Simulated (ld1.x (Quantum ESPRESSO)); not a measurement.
**Pseudopotential generation for Cr: PAW, PW91**

Task: generate the file, and judge it by its errors in other configurations, its logarithmic derivatives, its ghosts and its cutoff.

Program: ld1.x (Quantum ESPRESSO) 7.5. Reference atom: PW91, scalar-relativistic, spherical and spin-unpolarised. All values are calculated.

## (1) The design

Typed settings, in words:

```json
{"element": "chromium (Cr, Z = 24)", "type": "PAW", "frozen core": "[Ne]", "valence charge": "14", "reference configuration": "3s2 3p6 3d5 4s1 4p0", "partial waves": "3s (bound): rcut 1.30, rcutus 1.45 bohr; 4s (bound): rcut 1.30, rcutus 1.45 bohr; 3p (bound): rcut 1.50, rcutus 1.70 bohr; 4p (bound, empty): rcut 1.50, rcutus 1.70 bohr; 3d (bound): rcut 0.85, rcutus 1.15 bohr; 3d channel at 0.3 Ry: rcut 0.85, rcutus 1.15 bohr", "local potential": "all-electron potential smoothed inside 0.90 bohr (lloc = -1)", "core correction": "a·sin(br)/r model core inside 0.85 bohr", "augmentation charge": "PSQ, inside the norm-conserving radii"}
```

The nodes and maxima of the atom's own shells, from an earlier all-electron run, set the scale for the radii.

All-electron outer shells of the reference configuration (PW91, scalar-relativistic, ld1.x):

```json
{"shell": "2s", "level (eV)": "-667.29", "outermost node (bohr)": "0.09", "outermost maximum (bohr)": "0.24"}
{"shell": "2p", "level (eV)": "-561.01", "outermost node (bohr)": "–", "outermost maximum (bohr)": "0.20"}
{"shell": "3s", "level (eV)": "-73.98", "outermost node (bohr)": "0.36", "outermost maximum (bohr)": "0.78"}
{"shell": "3p", "level (eV)": "-45.47", "outermost node (bohr)": "0.33", "outermost maximum (bohr)": "0.80"}
{"shell": "4s", "level (eV)": "-4.05", "outermost node (bohr)": "1.12", "outermost maximum (bohr)": "2.74"}
{"shell": "3d", "level (eV)": "-2.97", "outermost node (bohr)": "–", "outermost maximum (bohr)": "0.84"}
{"shell": "4p", "level (eV)": "-1.03", "outermost node (bohr)": "1.25", "outermost maximum (bohr)": "3.89"}
```

## (2) Generation

Contents of Cr.in:

```
 &input
   title='Cr', zed=24., rel=1, dft='PW91', iswitch=3,
   config='[Ar] 3d5 4s1 4p0',
   nld=3, rlderiv=1.85, eminld=-7.0, emaxld=5.0, deld=0.02
 /
 &inputp
   pseudotype=3, lpaw=.true., tm=.true., lloc=-1, rcloc=0.90,
   nlcc=.true., rcore=0.85,
   which_augfun='PSQ', rmatch_augfun_nc=.true.,
   file_pseudopw='Cr.UPF', file_wfcaegen='ae.wfc', file_wfcncgen='nc.wfc', file_beta='beta', file_chi='chi', file_wfcusgen='us.wfc'
 /
6
3S  1  0   2.00   0.00  1.30  1.45  0.0
4S  2  0   1.00   0.00  1.30  1.45  0.0
3P  2  1   6.00   0.00  1.50  1.70  0.0
4P  3  1   0.00   0.00  1.50  1.70  0.0
3D  3  2   5.00   0.00  0.85  1.15  0.0
3D  3  2   0.00   0.30  0.85  1.15  0.0
 &test
   configts(1)='3s2 3p6 3d5 4s1 4p0'
 /
```

On the command line:

```sh
ld1.x < Cr.in > Cr.out
```

What the program wrote to Cr.out (without the banner and most projector matrices):

```text
     Program LD1 v.7.5
     --------------------------- All-electron run ----------------------------

     Cr
     scalar relativistic calculation

     atomic number is 24.00
     dft =PW91   lsd =0 sic =0 latt =0  beta=0.20 tr2=1.0E-14
     Exchange-correlation= PW91
                           (   1   4   2   2   0   0   0)
     mesh =1183 r(mesh) =  99.18097 a.u. xmin = -7.00 dx = 0.01250
     1 Ry =  13.60569312 eV, c = 137.03599908

     n l     nl                  e(Ry)          e(Ha)          e(eV)
     1 0     1S 1( 2.00)      -432.3523      -216.1762     -5882.4530
     2 0     2S 1( 2.00)       -49.0451       -24.5225      -667.2919
     2 1     2P 1( 6.00)       -41.2332       -20.6166      -561.0064
     3 0     3S 1( 2.00)        -5.4376        -2.7188       -73.9820
     3 1     3P 1( 6.00)        -3.3423        -1.6712       -45.4750
     3 2     3D 1( 5.00)        -0.2182        -0.1091        -2.9694
     4 0     4S 1( 1.00)        -0.2975        -0.1488        -4.0482
     4 1     4P 1( 0.00)        -0.0756        -0.0378        -1.0290

     final scf error:  5.2E-15 reached in  38 iterations

     Etot =   -2101.659271 Ry,   -1050.829635 Ha,  -28594.531084 eV

     Ekin =    2122.880091 Ry,    1061.440045 Ha,   28883.255051 eV
     Encl =   -5014.801191 Ry,   -2507.400595 Ha,  -68229.846071 eV
     Eh   =     888.103484 Ry,     444.051742 Ha,   12083.263458 eV
     Exc  =     -97.841654 Ry,     -48.920827 Ha,   -1331.203522 eV

     normalization and overlap integrals

     s(1S/1S) =  1.000000  <r> =   0.0636  <r2> =    0.0054  r(max) =   0.0417
     s(2S/2S) =  1.000000  <r> =   0.2931  <r2> =    0.1015  r(max) =   0.2428
     s(2P/2P) =  1.000000  <r> =   0.2598  <r2> =    0.0831  r(max) =   0.1988
     s(3S/3S) =  1.000000  <r> =   0.9019  <r2> =    0.9401  r(max) =   0.7764
     s(3P/3P) =  1.000000  <r> =   0.9658  <r2> =    1.1034  r(max) =   0.7961
     s(3D/3D) =  1.000000  <r> =   1.5141  <r2> =    3.3173  r(max) =   0.8369
     s(4S/4S) =  1.000000  <r> =   3.4288  <r2> =   13.7613  r(max) =   2.7441
     s(4P/4P) =  1.000000  <r> =   5.2816  <r2> =   33.4317  r(max) =   3.8940

     ------------------------ End of All-electron run ------------------------

     --------------------- Generating PAW atomic setup --------------------

      Generating local potential from pseudized AE potential:
      Matching radius rcloc =   0.9000

      Local pseudo, rcloc= 0.902 Estimated cut-off energy=    30.27 Ry

      Computing core charge for nlcc:

       r > 0.86 : true rho core
       r < 0.86 : rho core = a sin(br)/r    a=   0.34  b=   3.35

      Integrated core pseudo-charge :   0.10
      Wfc-us  3S rcutus= 1.451  Estimated cut-off energy=    25.51 Ry
      Wfc-us  4S rcutus= 1.451  Estimated cut-off energy=    51.65 Ry
      Wfc-us  3P rcutus= 1.685  Estimated cut-off energy=    29.87 Ry
      Wfc-us  4P rcutus= 1.685  Estimated cut-off energy=    56.29 Ry
      Wfc-us  3D rcutus= 1.158  Estimated cut-off energy=    84.11 Ry
      Wfc-us  3D rcutus= 1.158  Estimated cut-off energy=    85.90 Ry

     Required augmentation: PSQ   radius:    1.700000

     Q pseudized with Bessel functions
     Expected ecutrho=     556.1652 due to l1=  2   l2=  2

     Estimated PAW energy = -248.130896 Ryd

     The PAW screened D coefficients
    12.06821     5.07894     0.00000     0.00000     0.00000     0.00000
     5.07894     1.91466     0.00000     0.00000     0.00000     0.00000
     0.00000     0.00000    -0.71510     0.75694     0.00000     0.00000
     0.00000     0.00000     0.75694     0.27479     0.00000     0.00000
     0.00000     0.00000     0.00000     0.00000    -0.65689    -0.48427
     0.00000     0.00000     0.00000     0.00000    -0.48427    -0.35511

     The PAW descreened D coefficients (US)
     4.90013     0.72278     0.00000     0.00000     0.00000     0.00000
     0.72278    -0.57294     0.00000     0.00000     0.00000     0.00000
     0.00000     0.00000     6.20331     0.12444     0.00000     0.00000
     0.00000     0.00000     0.12444    -0.87422     0.00000     0.00000
     0.00000     0.00000     0.00000     0.00000     2.00237     1.61096
     0.00000     0.00000     0.00000     0.00000     1.61096     1.29262

     ------------------- End of pseudopotential generation -------------------

     [... the all-electron block is printed once more ...]


     Computing logarithmic derivative in   1.85098
     Message from routine run_pseudo:
     Warning: convergence not achieved
     Computing logarithmic derivative in   1.85098
     Computing the partial wave expansion
     R is outside the sphere for l=    0 j= 0.00
     R is outside the sphere for l=    0 j= 0.00
     R is outside the sphere for l=    1 j= 0.00
     R is outside the sphere for l=    1 j= 0.00
     R is outside the sphere for l=    2 j= 0.00
     R is outside the sphere for l=    2 j= 0.00

     ---------------------- Testing the pseudopotential ----------------------

     Cr
     scalar relativistic calculation

     atomic number is 24.00   valence charge is 14.00
     dft = SLA  PW   GGX  GGC   lsd =0 sic =0 latt =0  beta=0.20 tr2=1.0E-14
     mesh =1183 r(mesh) =  99.18097 xmin = -7.00 dx = 0.01250

     n l     nl             e AE (Ry)        e PS (Ry)    De AE-PS (Ry)
     1 0     3S   1( 2.00)       -5.43757       -5.43759        0.00001
     2 1     3P   1( 6.00)       -3.34235       -3.34236        0.00002
     3 2     3D   1( 5.00)       -0.21825       -0.21826        0.00001
     2 0     4S   1( 1.00)       -0.29754       -0.29755        0.00001
     3 1     4P   1( 0.00)       -0.07563       -0.07565        0.00001

     eps = 1.4E-13  iter =201

     Etot =   -2101.659271 Ry,   -1050.829635 Ha,  -28594.531084 eV
     Etotps =  -248.130868 Ry,    -124.065434 Ha,   -3375.992445 eV

     Ekin =     199.807621 Ry,      99.903811 Ha,    2718.521180 eV
     Encl =    -497.423854 Ry,    -248.711927 Ha,   -6767.796305 eV
     Ehrt =     147.327025 Ry,      73.663512 Ha,    2004.486288 eV
     Ecxc =     -97.841661 Ry,     -48.920830 Ha,   -1331.203608 eV
     (Ecc =      -0.063378 Ry,      -0.031689 Ha,      -0.862304 eV)

     ---------------------- End of pseudopotential test ----------------------
```

Wall time 12 s (1 thread, shared host). This counts the later configuration tests of the new file too.

Partial waves on a coarse radial grid (AE all-electron, PS pseudo):

```
r (bohr)    4s AE    4s PS   3d AE   3d PS
   0.085   0.0051  -0.1248  0.0307  0.0034
   0.170   0.1404  -0.2393  0.1417  0.0260
   0.255   0.1194  -0.3343  0.2917  0.0813
   0.340   0.0154  -0.4030  0.4403  0.1733
   0.425  -0.0985  -0.4415  0.5665  0.2953
   0.510  -0.1856  -0.4492  0.6636  0.4318
   0.595  -0.2350  -0.4285  0.7322  0.5636
   0.680  -0.2477  -0.3840  0.7750  0.6727
   0.765  -0.2307  -0.3219  0.7965  0.7476
   0.850  -0.1918  -0.2488  0.8015  0.7857
   0.935  -0.1386  -0.1708  0.7945  0.7929
   1.020  -0.0770  -0.0927  0.7791  0.7800
   1.105  -0.0116  -0.0176  0.7580  0.7582
   1.190   0.0543   0.0530  0.7334  0.7334
   1.275   0.1186   0.1186  0.7067  0.7067
   1.360   0.1796   0.1797  0.6789  0.6789
   1.445   0.2365   0.2365  0.6509  0.6509
   1.530   0.2887   0.2887  0.6231  0.6231
   1.615   0.3360   0.3360  0.5958  0.5958
   1.700   0.3784   0.3784  0.5694  0.5694
   1.785   0.4160   0.4160  0.5439  0.5439
   1.870   0.4490   0.4490  0.5195  0.5195
   1.955   0.4776   0.4776  0.4962  0.4962
   2.040   0.5021   0.5021  0.4739  0.4739
   2.125   0.5228   0.5228  0.4528  0.4528
   2.210   0.5400   0.5400  0.4326  0.4326
```

## (3) Testing the new file in other configurations

Contents of Cr.test.in:

```
 &input
   title='Cr', zed=24., rel=1, dft='PW91', iswitch=2,
   config='[Ar] 3d5 4s1 4p0'
 /
 &test
   file_pseudo='Cr.UPF', nconf=8,
   configts(1)='3s2 3p6 3d5 4s1 4p0',
   configts(2)='3s2 3p6 3d5 4s0 4p0',
   configts(3)='3s2 3p6 3d4 4s0 4p0',
   configts(4)='3s2 3p6 3d3 4s0 4p0',
   configts(5)='3s2 3p6 3d5 4s0 4p1',
   configts(6)='3s2 3p6 3d6 4s0 4p0',
   configts(7)='3s1 3p6 3d5 4s1 4p0',
   configts(8)='3s2 3p6 3d5 4s0.5 4p0'
 /
```

On the command line:

```sh
ld1.x < Cr.test.in > Cr.test.out
```

Cr.test.out, the pseudopotential blocks, each with the warnings that came before it:

```text
     Warning: convergence not achieved
     ---------------------- Testing the pseudopotential ----------------------

     Cr
     scalar relativistic calculation

     atomic number is 24.00   valence charge is 14.00
     dft =SLA  PW   GGX  GGC   lsd =0 sic =0 latt =0  beta=0.20 tr2=1.0E-14
     mesh =1183 r(mesh) =  99.18097 xmin = -7.00 dx = 0.01250

     n l     nl             e AE (Ry)        e PS (Ry)    De AE-PS (Ry)
     1 0     3S   1( 2.00)       -5.43757       -5.43759        0.00001
     2 1     3P   1( 6.00)       -3.34235       -3.34236        0.00002
     3 2     3D   1( 5.00)       -0.21825       -0.21826        0.00001
     2 0     4S   1( 1.00)       -0.29754       -0.29755        0.00001
     3 1     4P   1( 0.00)       -0.07563       -0.07565        0.00001

     eps = 1.2E-12  iter =201

     Etot =   -2101.659271 Ry,   -1050.829635 Ha,  -28594.531084 eV
     Etotps =  -248.130868 Ry,    -124.065434 Ha,   -3375.992445 eV

     Ekin =     199.807621 Ry,      99.903811 Ha,    2718.521180 eV
     Encl =    -497.423854 Ry,    -248.711927 Ha,   -6767.796305 eV
     Ehrt =     147.327025 Ry,      73.663512 Ha,    2004.486288 eV
     Ecxc =     -97.841661 Ry,     -48.920830 Ha,   -1331.203608 eV
     (Ecc =      -0.063378 Ry,      -0.031689 Ha,      -0.862304 eV)

     ---------------------- End of pseudopotential test ----------------------

     ---------------------- Testing the pseudopotential ----------------------

     Cr
     [...]
     n l     nl             e AE (Ry)        e PS (Ry)    De AE-PS (Ry)
     1 0     3S   1( 2.00)       -5.95234       -5.95410        0.00175
     2 1     3P   1( 6.00)       -3.86006       -3.86180        0.00175
     3 2     3D   1( 5.00)       -0.73031       -0.73096        0.00064
     2 0     4S   1( 0.00)       -0.73355       -0.73318       -0.00038
     3 1     4P   1( 0.00)       -0.44588       -0.44578       -0.00010

     eps = 9.7E-15  iter = 82

     Etot =   -2101.149547 Ry,   -1050.574774 Ha,  -28587.595943 eV
     Etotps =  -247.621277 Ry,    -123.810639 Ha,   -3369.059109 eV
     dEtot_ae =       0.509723 Ry
     dEtot_ps =       0.509591 Ry,   Delta E=       0.000133 Ry

     [...]
     ---------------------- End of pseudopotential test ----------------------

     Warning: convergence not achieved
     ---------------------- Testing the pseudopotential ----------------------

     Cr
     [...]
     n l     nl             e AE (Ry)        e PS (Ry)    De AE-PS (Ry)
     1 0     3S   1( 2.00)       -6.99539       -6.98940       -0.00599  !
     2 1     3P   1( 6.00)       -4.89003       -4.88426       -0.00577  !
     3 2     3D   1( 4.00)       -1.68622       -1.68234       -0.00388
     2 0     4S   1( 0.00)       -1.37666       -1.37662       -0.00004
     3 1     4P   1( 0.00)       -0.99931       -1.00066        0.00134

     eps = 4.0E-13  iter =201

     Etot =   -2099.964291 Ry,   -1049.982146 Ha,  -28571.469714 eV
     Etotps =  -246.436737 Ry,    -123.218369 Ha,   -3352.942622 eV
     dEtot_ae =       1.694979 Ry
     dEtot_ps =       1.694131 Ry,   Delta E=       0.000849 Ry

     [...]
     ---------------------- End of pseudopotential test ----------------------

     Warning: convergence not achieved
     ---------------------- Testing the pseudopotential ----------------------

     Cr
     [...]
     n l     nl             e AE (Ry)        e PS (Ry)    De AE-PS (Ry)
     1 0     3S   1( 2.00)       -8.28797       -8.25994       -0.02803  !
     2 1     3P   1( 6.00)       -6.16172       -6.13524       -0.02648  !
     3 2     3D   1( 3.00)       -2.88351       -2.86138       -0.02213  !
     2 0     4S   1( 0.00)       -2.14597       -2.14276       -0.00321
     3 1     4P   1( 0.00)       -1.68368       -1.69076        0.00709  !

     eps = 9.3E-13  iter =201

     Etot =   -2097.697036 Ry,   -1048.848518 Ha,  -28540.622143 eV
     Etotps =  -244.181242 Ry,    -122.090621 Ha,   -3322.255048 eV
     dEtot_ae =       3.962234 Ry
     dEtot_ps =       3.949626 Ry,   Delta E=       0.012608 Ry

     [...]
     ---------------------- End of pseudopotential test ----------------------

     Warning: convergence not achieved
     ---------------------- Testing the pseudopotential ----------------------

     Cr
     [...]
     n l     nl             e AE (Ry)        e PS (Ry)    De AE-PS (Ry)
     1 0     3S   1( 2.00)       -5.54017       -5.54111        0.00095
     2 1     3P   1( 6.00)       -3.44617       -3.44712        0.00095
     3 2     3D   1( 5.00)       -0.31786       -0.31814        0.00028
     2 0     4S   1( 0.00)       -0.36648       -0.36623       -0.00025
     3 1     4P   1( 1.00)       -0.12813       -0.12807       -0.00006

     eps = 3.3E-12  iter =201

     Etot =   -2101.428407 Ry,   -1050.714204 Ha,  -28591.390026 eV
     Etotps =  -247.900072 Ry,    -123.950036 Ha,   -3372.852311 eV
     dEtot_ae =       0.230863 Ry
     dEtot_ps =       0.230796 Ry,   Delta E=       0.000068 Ry

     [...]
     ---------------------- End of pseudopotential test ----------------------

     Warning: convergence not achieved
     ---------------------- Testing the pseudopotential ----------------------

     Cr
     [...]
     n l     nl             e AE (Ry)        e PS (Ry)    De AE-PS (Ry)
     1 0     3S   1( 2.00)       -5.27243       -5.27457        0.00214
     2 1     3P   1( 6.00)       -3.18347       -3.18562        0.00214
     3 2     3D   1( 6.00)       -0.10009       -0.10055        0.00046
     2 0     4S   1( 0.00)       -0.26263       -0.26228       -0.00035
     3 1     4P   1( 0.00)       -0.06384       -0.06404        0.00020

     eps = 2.6E-13  iter =201

     Etot =   -2101.532988 Ry,   -1050.766494 Ha,  -28592.812926 eV
     Etotps =  -248.004988 Ry,    -124.002494 Ha,   -3374.279758 eV
     dEtot_ae =       0.126282 Ry
     dEtot_ps =       0.125880 Ry,   Delta E=       0.000402 Ry

     [...]
     ---------------------- End of pseudopotential test ----------------------

     Warning: convergence not achieved
     ---------------------- Testing the pseudopotential ----------------------

     Cr
     [...]
     n l     nl             e AE (Ry)        e PS (Ry)    De AE-PS (Ry)
     1 0     3S   1( 1.00)       -6.42492       -6.41538       -0.00953  !
     2 1     3P   1( 6.00)       -4.31517       -4.30622       -0.00895  !
     3 2     3D   1( 5.00)       -1.10322       -1.09688       -0.00634  !
     2 0     4S   1( 1.00)       -0.85309       -0.85375        0.00066
     3 1     4P   1( 0.00)       -0.52500       -0.52577        0.00077

     eps = 2.7E-13  iter =201

     Etot =   -2095.760364 Ry,   -1047.880182 Ha,  -28514.272377 eV
     Etotps =  -242.234931 Ry,    -121.117466 Ha,   -3295.774136 eV
     dEtot_ae =       5.898906 Ry
     dEtot_ps =       5.895937 Ry,   Delta E=       0.002969 Ry

     [...]
     ---------------------- End of pseudopotential test ----------------------

     Warning: convergence not achieved
     ---------------------- Testing the pseudopotential ----------------------

     Cr
     [...]
     n l     nl             e AE (Ry)        e PS (Ry)    De AE-PS (Ry)
     1 0     3S   1( 2.00)       -5.67978       -5.68055        0.00077
     2 1     3P   1( 6.00)       -3.58610       -3.58687        0.00077
     3 2     3D   1( 5.00)       -0.46067       -0.46091        0.00024
     2 0     4S   1( 0.50)       -0.50708       -0.50689       -0.00020
     3 1     4P   1( 0.00)       -0.24989       -0.24982       -0.00007

     eps = 1.3E-12  iter =201

     Etot =   -2101.458850 Ry,   -1050.729425 Ha,  -28591.804230 eV
     Etotps =  -247.930466 Ry,    -123.965233 Ha,   -3373.265838 eV
     dEtot_ae =       0.200420 Ry
     dEtot_ps =       0.200402 Ry,   Delta E=       0.000018 Ry

     [...]
     ---------------------- End of pseudopotential test ----------------------
```

The tests as a table, with energies relative to 3s2 3p6 3d5 4s1 4p0. A star marks tests that logged a warning. The frozen-core shift comes from a second all-electron run, not shown, with the core orbitals held at their reference shape; it is that run's ΔE less the relaxed one.

| valence configuration | charge | ΔE all-electron (eV) | error AE − PS (meV) | frozen-core shift (meV) |
| --- | --- | --- | --- | --- |
| 3s2 3p6 3d5 4s0 4p0 | +1 | 6.935 | +1.8 | +1.1 |
| 3s2 3p6 3d4 4s0 4p0 * | +2 | 23.061 | +12 | -0.6 |
| 3s2 3p6 3d3 4s0 4p0 * | +3 | 53.909 | +172 | -3.0 |
| 3s2 3p6 3d5 4s0 4p1 * | 0 | 3.141 | +0.9 | +0.5 |
| 3s2 3p6 3d6 4s0 4p0 * | 0 | 1.718 | +5.5 | +1.6 |
| 3s1 3p6 3d5 4s1 4p0 * | +1 | 80.259 | +40 | +12 |
| 3s2 3p6 3d5 4s0.5 4p0 * | +0.5 | 2.727 | +0.2 | +0.5 |

## (4) Logarithmic derivatives

Taken from the files of the generation run. The phase is arctan(r·u′/u) with u = r·R, unwrapped, with energies in Ry. A pole is an energy at which the radial function vanishes at the test radius. The pseudo phase is shifted by a multiple of π to meet the all-electron one at the reference energy. Levels narrower than the energy grid can be missing from the poles. Left out: p, where the overlap operator is not positive , so their phases aren't trusted. The last column is the largest difference on the grid between −1 and +1 Ry.

| channel | radius (bohr) | reference (Ry) | poles AE | poles PS | window around the reference with phases within 0.05 rad (Ry) | largest difference near zero (rad) |
| --- | --- | --- | --- | --- | --- | --- |
| s | 1.85 | -0.30 | -5.18 | -5.18 | the whole range | 0.000 |
| d | 1.85 | -0.22 | 0.63 | 0.63 | the whole range | 0.000 |

Phases (rad) along the scan:

```
E (Ry)    d AE    d PS    s AE    s PS
 -7.00   1.368   1.368   1.286   1.286
 -6.48   1.360   1.360   1.228   1.228
 -5.96   1.351   1.351   1.013   1.013
 -5.44   1.341   1.341  -1.305  -1.305
 -4.92   1.328   1.328  -1.662  -1.662
 -4.40   1.314   1.314  -1.738  -1.738
 -3.88   1.296   1.296  -1.780  -1.780
 -3.36   1.273   1.273  -1.813  -1.813
 -2.84   1.243   1.243  -1.845  -1.845
 -2.32   1.200   1.200  -1.880  -1.880
 -1.80   1.132   1.132  -1.921  -1.921
 -1.28   0.999   0.999  -1.972  -1.972
 -0.76   0.612   0.612  -2.041  -2.041
 -0.24  -0.731  -0.732  -2.140  -2.140
  0.28  -1.419  -1.419  -2.292  -2.292
  0.80  -1.620  -1.620  -2.544  -2.544
  1.32  -1.726  -1.726  -2.963  -2.962
  1.84  -1.808  -1.809  -3.499  -3.499
  2.36  -1.891  -1.892  -3.927  -3.927
  2.88  -1.994  -1.995  -4.186  -4.186
  3.40  -2.144  -2.147  -4.342  -4.341
  3.92  -2.400  -2.406  -4.442  -4.441
  4.44  -2.870  -2.885  -4.511  -4.511
  4.96  -3.520  -3.539  -4.562  -4.562
```

## (5) Plane-wave convergence, by spherical Bessel functions

A separate test, outside the generator: the pseudo-atom's Hamiltonian at the reference potential is diagonalised in spherical Bessel functions j_l(qr) that vanish at 20 bohr, with q² up to the cutoff.

No cutoffs are read. The overlap operator is not positive in p (lowest eigenvalue -0.920), so the test is not defined there. The ghost test is not conclusive.

## (6) What came out

| quantity | value |
| --- | --- |
| cutoffs | not determined |
| bound ghosts | not determined |
| largest test error (AE − PS) | +172 meV, for 3s2 3p6 3d3 4s0 4p0 (one of 7 tests with a warning) |
| largest phase difference near zero energy, channels read | 0.000 rad |
| lowest eigenvalue of the overlap (Bessel basis) | -0.920 (p) |
| density cutoff estimated by the generator | 556 Ry |

In words: The overlap operator is not positive definite in p, so a plane-wave run would break down once the basis is large enough. By total energies transferability is poor: the largest error is 172 meV on 53.9 eV, for 3s2 3p6 3d3 4s0 4p0. That test lies far up in energy; among those under 40 eV, nearer to bonding, the largest error is 12 meV. Freezing the core alone would shift it much less, so the error comes from the pseudisation. No cutoffs are read. Ghosts could not be judged. Near zero energy the phases of the channels with partial waves that could be evaluated agree within 0.001 rad. These are tests on the free atom; a crystal test is still owed.
